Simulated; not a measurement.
# Ta2Fe: one candidate structure, part 2 of 3

Aim: relax Ta2Fe from this start, cuprite type (Pn-3m, No. 224), and see where it ends.

DFT PBE, scalar-relativistic, plane waves, PAW. The steps go on from the part before.

### Step 3. Coarse relaxation


input.yaml

```yaml
crystal:
  lattice:
    - [4.6408845838, 0.0, 0.0]
    - [0.0, 4.6408845838, 0.0]
    - [0.0, 0.0, 4.6408845838]
  atoms:
    - { symbol: Ta, position: [0.25, 0.25, 0.25] }
    - { symbol: Ta, position: [0.25, 0.75, 0.75] }
    - { symbol: Ta, position: [0.75, 0.75, 0.25] }
    - { symbol: Ta, position: [0.75, 0.25, 0.75] }
    - { symbol: Fe, position: [0.0, 0.0, 0.0] }
    - { symbol: Fe, position: [0.5, 0.5, 0.5] }
basis:
  ecutwfc: 420
kpoints:
  mp_grid: { grid: [4, 4, 4] }
hamiltonian:
  xc: pbe
scf:
  occupations: { method: gaussian, width: 0.1 }
  lower_state_search: "off"
output:
  forces: true
  stress: true
  eigenvalues: true
relax:
  adjacent_minimum: "off"
  f_tol: 0.04
  max_steps: 70
  cell: { stress_tol: 0.4 }
```

Command:

```console
$ dft run input.yaml --threads 1 --pin off --max-ram 2560MiB --backend cpu --events-out ev --progress --plain --runs-dir out
```

What it wrote:

```text
Warning: RAYON_NUM_THREADS=1 ignored (pool sized by the plan → 1); use --threads N
Engine: dft, x86_64-unknown-linux-gnu
Pseudopotentials: kind: paw
Pseudopotential: Ta, paw, valence charge 13, recommended cutoff 420 eV (normal), Ta.paw
Pseudopotential: Fe, paw, valence charge 16, recommended cutoff 420 eV (normal), Fe.paw
Functional definition: PBE
  parameter kappa = 0.804
  parameter beta = 0.06672455060314922
  exchange = pbe_x(kappa = kappa, mu = beta*pi^2/3)
  correlation = pbe_c(beta = beta)
Crystal: 6 atoms, lattice volume = 99.954 Å³
Basis set: ecut = 420 eV, 1935 PW (Γ), exchange–correlation on 64×64×64 points (8 copies of the dense FFT grid, shifted against one another)
Bands: 51, of which v1, the nominal top of the filled ones, is band 42 counted from 1 (41 counted from 0)
Symmetry: 48 space group operations
Space group: Pn-3m (ITA 224), of the structure as read, at distance tolerance 4.6e-5 Å
k-points: 10 of 64
Non-local potential: Ta, projectors of the file, l = 0: 3, l = 1: 2, l = 2: 2, l = 3: 1
Non-local potential: Fe, projectors of the file, l = 0: 3, l = 1: 2, l = 2: 3, l = 3: 1
PAW form: soft (Blöchl's): semilocal exchange-correlation on the pseudo side does not see the compensation charge
PAW one-centre angular grid: Ta, 590 points (default); XC on 64 Gauss nodes
PAW one-centre angular grid: Fe, 590 points (default); XC on 64 Gauss nodes
Initial density: superposition of atomic densities (neutral atoms: chi_scale 0, normalization atom), corrected by the library's trained network
Initial wavefunctions: pseudopotential atomic-orbital guess
Functional: x = pbe(κ = 0.804, μ = 0.2195149727645171), c = pbe(β = 0.06672455060314922)
SCF iter   1: F=—  HF=-48674.952384 eV  |F-HF|=—  |Δ(HF+E_count)|=         —  Δρ=3.23e-2  dr2=1.16e0  ethr=1.77e-3  ⟨swp⟩=5.4  Hψ=1723  notcnv=0
preconditioner: auto → Kerker (q_TF=auto, 2.650 Å⁻¹)  [metal: Δε(μ)=0.059 eV  Ē_g=4.759 eV  σ=0.100 eV  W_gap=0.32  n_scr=26 (ndim 8)  ℏωp=22.3 eV  f_vac=0.000  D(μ)=5.79/eV (n_scr^D=56)]
SCF iter   2: F=—  HF=-48674.861484 eV  |F-HF|=—  |Δ(HF+E_count)|=   9.09e-2  Δρ=1.44e-2  dr2=2.74e-1  ethr=1.38e-3  ⟨swp⟩=2.0  Hψ=637  notcnv=0  defer=16
SCF iter   3: F=—  HF=-48674.816675 eV  |F-HF|=—  |Δ(HF+E_count)|=   4.48e-2  Δρ=3.38e-3  dr2=1.90e-2  ethr=3.27e-4  ⟨swp⟩=1.8  Hψ=605  notcnv=0  defer=20
SCF iter   4: F=—  HF=-48674.814958 eV  |F-HF|=—  |Δ(HF+E_count)|=   1.72e-3  Δρ=1.48e-3  dr2=1.47e-3  ethr=2.27e-5  ⟨swp⟩=2.0  Hψ=629  notcnv=0  defer=20
SCF iter   5: F=—  HF=-48674.814794 eV  |F-HF|=—  |Δ(HF+E_count)|=   1.64e-4  Δρ=1.69e-4  dr2=3.90e-5  ethr=1.76e-6  ⟨swp⟩=2.1  Hψ=572  notcnv=0  defer=20
SCF iter   6: F=—  HF=-48674.814917 eV  |F-HF|=—  |Δ(HF+E_count)|=   1.23e-4  Δρ=8.41e-5  dr2=7.69e-6  ethr=4.64e-8  ⟨swp⟩=2.6  Hψ=882  notcnv=0  defer=22
SCF iter   7: F=—  HF=-48674.814916 eV  |F-HF|=—  |Δ(HF+E_count)|=   1.53e-6  Δρ=2.33e-5  dr2=5.32e-7  ethr=9.16e-9  ⟨swp⟩=2.4  Hψ=656  notcnv=0  defer=22
SCF iter   8: F=-48674.814916 eV  HF=-48674.814916 eV  |F-HF|=2.90e-9  |Δ(HF+E_count)|=   4.19e-8  Δρ=3.45e-6  dr2=1.49e-8  ethr=1.19e-10  ⟨swp⟩=10.0  Hψ=1912  notcnv=0
SCF 1 converged in 8 iterations: F = -48674.814916 eV  dr2 = 1.49e-8
relax step   1: F+E_penalty+E_count = -48674.81491555 eV  Δ(F+E_penalty+E_count) = +0.000e0 eV  max|allowed force component| = 6.168e-18 eV/Å  Δτ_max = 0.0000 Å  P = +48.443 GPa  Ω = 99.954 Å³  (8 SCF iters, dr2 threshold 1.00e-7 eV, accepted)
Crystal: 6 atoms, lattice volume = 115.297 Å³
Basis set: ecut = 420 eV, 2301 PW (Γ), exchange–correlation on 64×64×64 points (8 copies of the dense FFT grid, shifted against one another)
Initial density: handed on by an earlier stage of this run
Initial wavefunctions: those handed on with the density
iter 1 solved again at ethr=2.58e-3 eV; its pass at ethr=3.10e-3 eV (dr2=2.17e0 eV) is discarded
SCF iter   1: F=—  HF=-48677.800880 eV  |F-HF|=—  |Δ(HF+E_count)|=         —  Δρ=4.07e-2  dr2=2.13e0  ethr=2.58e-3  ⟨swp⟩=1.0  Hψ=2901  notcnv=0
preconditioner: auto → Kerker (q_TF=auto, 2.588 Å⁻¹)  [metal: Δε(μ)=0.043 eV  Ē_g=4.062 eV  σ=0.100 eV  W_gap=0.24  n_scr=32 (ndim 8)  ℏωp=20.7 eV  f_vac=0.000  D(μ)=7.56/eV (n_scr^D=80)]
SCF iter   2: F=—  HF=-48677.674142 eV  |F-HF|=—  |Δ(HF+E_count)|=   1.27e-1  Δρ=1.31e-2  dr2=3.04e-1  ethr=2.54e-3  ⟨swp⟩=2.1  Hψ=577  notcnv=0
SCF iter   3: F=—  HF=-48677.643864 eV  |F-HF|=—  |Δ(HF+E_count)|=   3.03e-2  Δρ=4.00e-3  dr2=3.03e-2  ethr=3.62e-4  ⟨swp⟩=1.2  Hψ=529  notcnv=0
SCF iter   4: F=—  HF=-48677.641157 eV  |F-HF|=—  |Δ(HF+E_count)|=   2.71e-3  Δρ=2.03e-3  dr2=3.51e-3  ethr=3.61e-5  ⟨swp⟩=2.0  Hψ=643  notcnv=0
SCF iter   5: F=—  HF=-48677.641063 eV  |F-HF|=—  |Δ(HF+E_count)|=   9.40e-5  Δρ=4.00e-4  dr2=2.42e-4  ethr=4.18e-6  ⟨swp⟩=2.1  Hψ=655  notcnv=0
SCF iter   6: F=—  HF=-48677.640697 eV  |F-HF|=—  |Δ(HF+E_count)|=   3.66e-4  Δρ=8.02e-5  dr2=9.98e-6  ethr=2.88e-7  ⟨swp⟩=2.0  Hψ=598  notcnv=0
SCF iter   7: F=—  HF=-48677.640697 eV  |F-HF|=—  |Δ(HF+E_count)|=   2.79e-7  Δρ=3.44e-5  dr2=1.37e-6  ethr=1.19e-8  ⟨swp⟩=2.0  Hψ=749  notcnv=0
SCF iter   8: F=-48677.640697 eV  HF=-48677.640697 eV  |F-HF|=5.19e-9  |Δ(HF+E_count)|=   7.51e-8  Δρ=3.26e-6  dr2=1.44e-8  ethr=7.14e-10  ⟨swp⟩=8.1  Hψ=2263  notcnv=0
SCF 2 converged in 8 iterations: F = -48677.640697 eV  dr2 = 1.44e-8
relax step   2: F+E_penalty+E_count = -48677.64069664 eV  Δ(F+E_penalty+E_count) = -2.826e0 eV  max|allowed force component| = 2.236e-17 eV/Å  Δτ_max = 0.0000 Å  P = +14.740 GPa  Ω = 115.297 Å³  energy of the carried Pulay correction = -1.107e-2 eV  (8 SCF iters, dr2 threshold 6.00e-7 eV, accepted)
Crystal: 6 atoms, lattice volume = 123.575 Å³
Basis set: ecut = 420 eV, 2469 PW (Γ), exchange–correlation on 64×64×64 points (8 copies of the dense FFT grid, shifted against one another)
iter 1 solved again at ethr=4.44e-4 eV; its pass at ethr=3.10e-3 eV (dr2=3.73e-1 eV) is discarded
SCF iter   1: F=—  HF=-48678.124635 eV  |F-HF|=—  |Δ(HF+E_count)|=         —  Δρ=1.52e-2  dr2=3.42e-1  ethr=4.44e-4  ⟨swp⟩=1.0  Hψ=2522  notcnv=0
preconditioner: auto → Kerker (q_TF=auto, 2.558 Å⁻¹)  [metal: Δε(μ)=0.051 eV  Ē_g=3.773 eV  σ=0.100 eV  W_gap=0.27  n_scr=32 (ndim 8)  ℏωp=20.0 eV  f_vac=0.000  D(μ)=9.13/eV (n_scr^D=92)]
SCF iter   2: F=—  HF=-48678.103688 eV  |F-HF|=—  |Δ(HF+E_count)|=   2.09e-2  Δρ=5.03e-3  dr2=4.85e-2  ethr=4.07e-4  ⟨swp⟩=1.9  Hψ=562  notcnv=0
SCF iter   3: F=—  HF=-48678.099327 eV  |F-HF|=—  |Δ(HF+E_count)|=   4.36e-3  Δρ=1.04e-3  dr2=2.15e-3  ethr=5.77e-5  ⟨swp⟩=1.1  Hψ=511  notcnv=0
SCF iter   4: F=—  HF=-48678.099108 eV  |F-HF|=—  |Δ(HF+E_count)|=   2.19e-4  Δρ=5.99e-4  dr2=4.14e-4  ethr=2.56e-6  ⟨swp⟩=2.0  Hψ=665  notcnv=0
SCF iter   5: F=—  HF=-48678.098385 eV  |F-HF|=—  |Δ(HF+E_count)|=   7.23e-4  Δρ=1.10e-4  dr2=1.87e-5  ethr=4.93e-7  ⟨swp⟩=2.0  Hψ=618  notcnv=0
SCF iter   6: F=—  HF=-48678.098384 eV  |F-HF|=—  |Δ(HF+E_count)|=   1.54e-6  Δρ=4.26e-5  dr2=2.54e-6  ethr=2.22e-8  ⟨swp⟩=2.0  Hψ=895  notcnv=0
SCF iter   7: F=-48678.098383 eV  HF=-48678.098383 eV  |F-HF|=2.55e-7  |Δ(HF+E_count)|=   7.11e-8  Δρ=1.62e-5  dr2=3.48e-7  ethr=7.14e-10  ⟨swp⟩=6.7  Hψ=1974  notcnv=0
SCF 3 converged in 7 iterations: F = -48678.098383 eV  dr2 = 3.48e-7
relax step   3: F+E_penalty+E_count = -48678.09838320 eV  Δ(F+E_penalty+E_count) = -4.577e-1 eV  max|allowed force component| = 4.240e-17 eV/Å  Δτ_max = 0.0000 Å  P = +3.791 GPa  Ω = 123.575 Å³  energy of the carried Pulay correction = -1.642e-2 eV  (7 SCF iters, dr2 threshold 6.00e-7 eV, accepted)
[... 12 lines left out ...]
relax step   4: F+E_penalty+E_count = -48678.13749773 eV  Δ(F+E_penalty+E_count) = -3.911e-2 eV  max|allowed force component| = 3.238e-17 eV/Å  Δτ_max = 0.0000 Å  P = +0.446 GPa  Ω = 126.724 Å³  energy of the carried Pulay correction = -1.835e-2 eV  (7 SCF iters, dr2 threshold 6.00e-7 eV, accepted)
[... 11 lines left out ...]
relax step   5: F+E_penalty+E_count = -48678.13784629 eV  Δ(F+E_penalty+E_count) = -3.486e-4 eV  max|allowed force component| = 4.587e-17 eV/Å  Δτ_max = 0.0000 Å  P = -0.001 GPa  Ω = 127.171 Å³  energy of the carried Pulay correction = -1.862e-2 eV  (6 SCF iters, dr2 threshold 4.97e-7 eV, accepted)
[... 13 lines left out ...]
relax step   6: F+E_penalty+E_count = -48678.20993095 eV  Δ(F+E_penalty+E_count) = -7.208e-2 eV  max|allowed force component| = 4.626e-17 eV/Å  Δτ_max = 0.0000 Å  P = +0.945 GPa  Ω = 127.171 Å³  stress off target by 9.45e-1 GPa  SCF on the basis re-selected at this cell (its energy is not comparable with the rows above)  (8 SCF iters)
[... 12 lines left out ...]
relax step   7: F+E_penalty+E_count = -48678.21258133 eV  Δ(F+E_penalty+E_count) = -2.650e-3 eV  max|allowed force component| = 2.236e-17 eV/Å  Δτ_max = 0.0000 Å  P = +0.090 GPa  Ω = 128.122 Å³  energy of the carried Pulay correction = -4.053e-4 eV  (6 SCF iters, dr2 threshold 6.00e-7 eV, accepted)
iter 1 solved again at ethr=3.83e-7 eV; its pass at ethr=3.10e-3 eV (dr2=3.21e-4 eV) is discarded
SCF iter   1: F=—  HF=-48678.212892 eV  |F-HF|=—  |Δ(HF+E_count)|=         —  Δρ=1.55e-4  dr2=9.02e-7  ethr=3.83e-7  ⟨swp⟩=3.0  Hψ=2963  notcnv=0
preconditioner: auto → Kerker (q_TF=auto, 2.543 Å⁻¹)  [metal: Δε(μ)=0.045 eV  Ē_g=3.635 eV  σ=0.100 eV  W_gap=0.25  n_scr=32 (ndim 8)  ℏωp=19.7 eV  f_vac=0.000  D(μ)=9.48/eV (n_scr^D=92)]
SCF iter   2: F=—  HF=-48678.213060 eV  |F-HF|=—  |Δ(HF+E_count)|=   1.68e-4  Δρ=7.95e-5  dr2=3.38e-7  ethr=1.07e-9  ⟨swp⟩=2.2  Hψ=836  notcnv=0
SCF iter   3: F=—  HF=-48678.213094 eV  |F-HF|=—  |Δ(HF+E_count)|=   3.36e-5  Δρ=5.21e-6  dr2=2.33e-8  ethr=4.02e-10  ⟨swp⟩=1.1  Hψ=512  notcnv=0
SCF iter   4: F=—  HF=-48678.213094 eV  |F-HF|=—  |Δ(HF+E_count)|=   3.76e-8  Δρ=2.01e-6  dr2=5.46e-9  ethr=2.78e-11  ⟨swp⟩=1.4  Hψ=524  notcnv=0
iter 5 did not close the SCF: its close was put off for the readings that it lacked (scf_convergence_deferred on its scf_iter line)
SCF iter   5: F=-48678.213094 eV  HF=-48678.213094 eV  |F-HF|=8.00e-11  |Δ(HF+E_count)|=  1.46e-11  Δρ=2.89e-7  dr2=1.03e-10  ethr=6.50e-12  ⟨swp⟩=1.3  Hψ=517  notcnv=0
SCF iter   6: F=-48678.213094 eV  HF=-48678.213094 eV  |F-HF|=5.09e-11  |Δ(HF+E_count)|=  1.02e-10  Δρ=3.30e-7  dr2=1.42e-10  ethr=1.00e-12  ⟨swp⟩=3.2  Hψ=1474  notcnv=0
SCF 8 converged in 6 iterations: F = -48678.213094 eV  dr2 = 1.42e-10
relax step   8: F+E_penalty+E_count = -48678.21309387 eV  Δ(F+E_penalty+E_count) = -5.125e-4 eV  max|allowed force component| = 3.392e-17 eV/Å  Δτ_max = 0.0000 Å  P = +0.089 GPa  Ω = 128.122 Å³  stress off target by 8.87e-2 GPa  SCF on the basis re-selected at this cell (its energy is not comparable with the rows above)  (6 SCF iters)
basis re-selected at this cell: Δ(F+E_penalty+E_count) = -5.125e-4 eV, ΔP = -0.001 GPa vs the last step (what re-selecting the basis moved, of the pressure what is left beyond the Pulay correction that the steps carried, after the strain that the cell walked since its last selection, with what the two solves' SCF thresholds leave and, on support functions, any second-order correction that the steps lacked; it is no measure of the basis error at this ecutwfc). This SCF's stress stands 8.87e-2 GPa from its target on what of the cell is left free (relax.cell.stress_tol is 4.00e-1 GPa) and its largest allowed force component is 3.39e-17 eV/Å (relax.f_tol is 4.00e-2 eV/Å): within both
SCF converged after 6 iterations
Free energy (F): -48678.213094 eV
Harris-Foulkes:  -48678.213094 eV  (|F-HF|=5.09e-11)
Internal energy: -48678.165702 eV  (E = F + TS)
E sigma→0 (E₀):  -48678.189398 eV
Entropy (-TS):   -0.047392 eV (-7.899 meV/atom)
Fermi energy:    13.347130 eV
--- Per-component energies (eV) ---
  E_band       = -1338.620740
  E_kinetic    = 2175.917839
  E_local      = -9924.800398  (includes V_loc(G=0)·N_el)
  E_nonlocal   = 494.425675
  E_hartree    = 4042.485190
  E_xc         = -1102.566115
  E_vxc        = -1110.496919  (∫ρ·V_xc dr)
  E_paw        = -36323.206893  (= ΣΔE_a)
  E_vpaw       = -1058.640635  (= ΣTr[D̂ρ^β])
  E_aug_tail   = 0.002148  (compensation charges beyond the density's cutoff)
  E_ewald      = -8040.423147
  E_smearing   = -0.047392  (= −TS)
  E_closure    = 0.000000  (closes the sum)
  Σ components = -48678.213094   (vs F -48678.213094, Δ=0.00e0)
--- Forces (eV/Å), atoms counted from 1 ---
  atom   1  Ta     0.00000000    -0.00000000     0.00000000
  atom   2  Ta    -0.00000000    -0.00000000    -0.00000000
  atom   3  Ta     0.00000000    -0.00000000    -0.00000000
  atom   4  Ta    -0.00000000    -0.00000000     0.00000000
  atom   5  Fe     0.00000000    -0.00000000    -0.00000000
  atom   6  Fe    -0.00000000     0.00000000     0.00000000
  max |Σ_I F_I| component: 4.63e-18 eV/Å
--- Stress (GPa, compression-positive) ---
        0.088734       0.000000       0.000000
        0.000000       0.088734      -0.000000
        0.000000      -0.000000       0.088734
  P = ⅓ Tr σ = 0.0887 GPa (0.887 kbar)
--- Band table (eV; the first three rows and the last of 10) ---
  k-point 0: bands = ["-73.5999", "-73.5947", "-55.0625", "-55.0625", "-55.0625", "-55.0617", "-39.7990", "-39.7990", "-39.7990", "-39.7674", "-39.7674", "-39.7674", "-21.7369", "-21.6049", "-21.6049", "-21.5769", "-21.5769", "-21.5769", "-21.5133", "-21.5133", "-21.5133", "-21.4762", "-21.4762", "-21.4762", "6.4519", "9.3224", "9.3224", "9.3224", "9.3504", "9.3504", "10.9244", "10.9244", "10.9244", "11.1749", "11.1749", "11.2049", "12.1070", "12.1070", "12.1070", "13.0861", "13.0861", "13.6373", "13.6373", "13.6373", "13.7686", "15.2821", "15.2821", "15.6935", "15.6935", "15.6935", "16.3952"]
  k-point 1: bands = ["-73.5991", "-73.5954", "-55.0625", "-55.0625", "-55.0624", "-55.0618", "-39.7993", "-39.7993", "-39.7944", "-39.7721", "-39.7672", "-39.7672", "-21.7137", "-21.6006", "-21.5916", "-21.5866", "-21.5768", "-21.5768", "-21.5268", "-21.5097", "-21.5097", "-21.4956", "-21.4803", "-21.4803", "6.9321", "9.4591", "9.5522", "9.5637", "9.5781", "9.5781", "10.1116", "10.6627", "10.6627", "10.8095", "10.8192", "10.9267", "12.5336", "12.5428", "12.5428", "13.0515", "13.0736", "13.2603", "13.8330", "13.8330", "14.2438", "14.4284", "14.5642", "15.0048", "15.0048", "15.7410", "15.7410"]
  k-point 2: bands = ["-73.5973", "-73.5973", "-55.0625", "-55.0625", "-55.0621", "-55.0621", "-39.7995", "-39.7995", "-39.7833", "-39.7833", "-39.7670", "-39.7670", "-21.6574", "-21.6574", "-21.5767", "-21.5767", "-21.5593", "-21.5593", "-21.5416", "-21.5416", "-21.5046", "-21.5046", "-21.4859", "-21.4859", "8.2618", "8.2618", "9.8747", "9.8747", "10.0895", "10.0895", "10.1070", "10.1070", "10.2006", "10.2006", "10.5311", "10.5311", "12.6868", "12.6868", "13.4607", "13.4607", "13.5856", "13.5856", "13.6837", "13.6837", "13.7695", "13.7695", "14.3740", "14.3740", "14.8048", "14.8048", "15.1718"]
  k-point 9: bands = ["-73.5999", "-73.5947", "-55.0646", "-55.0646", "-55.0646", "-55.0552", "-39.7992", "-39.7992", "-39.7992", "-39.7673", "-39.7673", "-39.7673", "-21.7446", "-21.6052", "-21.6052", "-21.6052", "-21.5615", "-21.5615", "-21.5615", "-21.4861", "-21.4861", "-21.4788", "-21.4788", "-21.4788", "9.0405", "9.6614", "9.6614", "9.8901", "9.8901", "9.8901", "10.0208", "10.0208", "10.0208", "11.2994", "11.2994", "11.2994", "11.7235", "11.7235", "12.2843", "12.8677", "12.8677", "12.8677", "13.4702", "13.4702", "13.4702", "13.5328", "13.5328", "13.5328", "15.7368", "15.7368", "15.7368"]
--- Relaxed structure (6 steps of the walk, 6 accepted, 2 SCFs on fresh bases) ---
  F+E_penalty+E_count = -48678.21309387 eV   max|allowed force component| = 3.392e-17 eV/Å   (the final SCF, on the basis selected at the relaxed cell)
  cell:  # Å, volume = 128.1217 Å³
    - [5.041280715623651, -8.552847072295025e-50, -2.8567960841743996e-33]
    - [4.108650548026103e-33, 5.041280715623651, -5.135813185032629e-34]
    - [-1.316052128664611e-33, -5.135813185032629e-34, 5.041280715623651]
  atoms:
    - { symbol: Ta, position: [0.25, 0.25, 0.25] }
    - { symbol: Ta, position: [0.25, 0.7500000000000001, 0.7500000000000001] }
    - { symbol: Ta, position: [0.7500000000000001, 0.7500000000000001, 0.25] }
    - { symbol: Ta, position: [0.7500000000000001, 0.25, 0.7500000000000001] }
    - { symbol: Fe, position: [-6.623030855843201e-34, 8.905937114457706e-35, -7.983282389635994e-35] }
    - { symbol: Fe, position: [0.5, 0.5, 0.5] }
```

It took 18 s on 1 thread of Intel Xeon 6975P-C (Granite Rapids), shared host; peak memory 0.45 GiB.

Relaxation path:

| step | energy from step 1 (eV/cell) | largest force component (eV/Å) | pressure (GPa) | volume (Å³) |
| --- | --- | --- | --- | --- |
| 1 | 0.0000 | 0.0000 | 48.44 | 99.95 |
| 2 | -2.8258 | 0.0000 | 14.74 | 115.30 |
| 3 | -3.2835 | 0.0000 | 3.79 | 123.58 |
| 4 | -3.3226 | 0.0000 | 0.45 | 126.72 |
| 5 | -3.3229 | 0.0000 | 0.00 | 127.17 |
| 6 | -3.3950 | 0.0000 | 0.95 | 127.17 |
| 7 | -3.3977 | 0.0000 | 0.09 | 128.12 |
| 8 | -3.3982 | 0.0000 | 0.09 | 128.12 |

Step 1 is the start. Steps 6, 8 each repeat the geometry before them on a plane-wave basis chosen anew, so the energy can jump there without any move.

|  | before | after | change |
| --- | --- | --- | --- |
| a (Å) | 4.641 | 5.041 | +8.6 % |
| b (Å) | 4.641 | 5.041 | +8.6 % |
| c (Å) | 4.641 | 5.041 | +8.6 % |
| volume (Å³/atom) | 16.66 | 21.35 | +28.2 % |
| shortest distance (Å) | 2.010 | 2.183 | +8.6 % |
| space group (0.01 Å) | Pn-3m | Pn-3m | same |

The run keeps the 48 symmetry operations of the start, so it could not have lowered the symmetry.

(Part 2 of 3 ends here.)
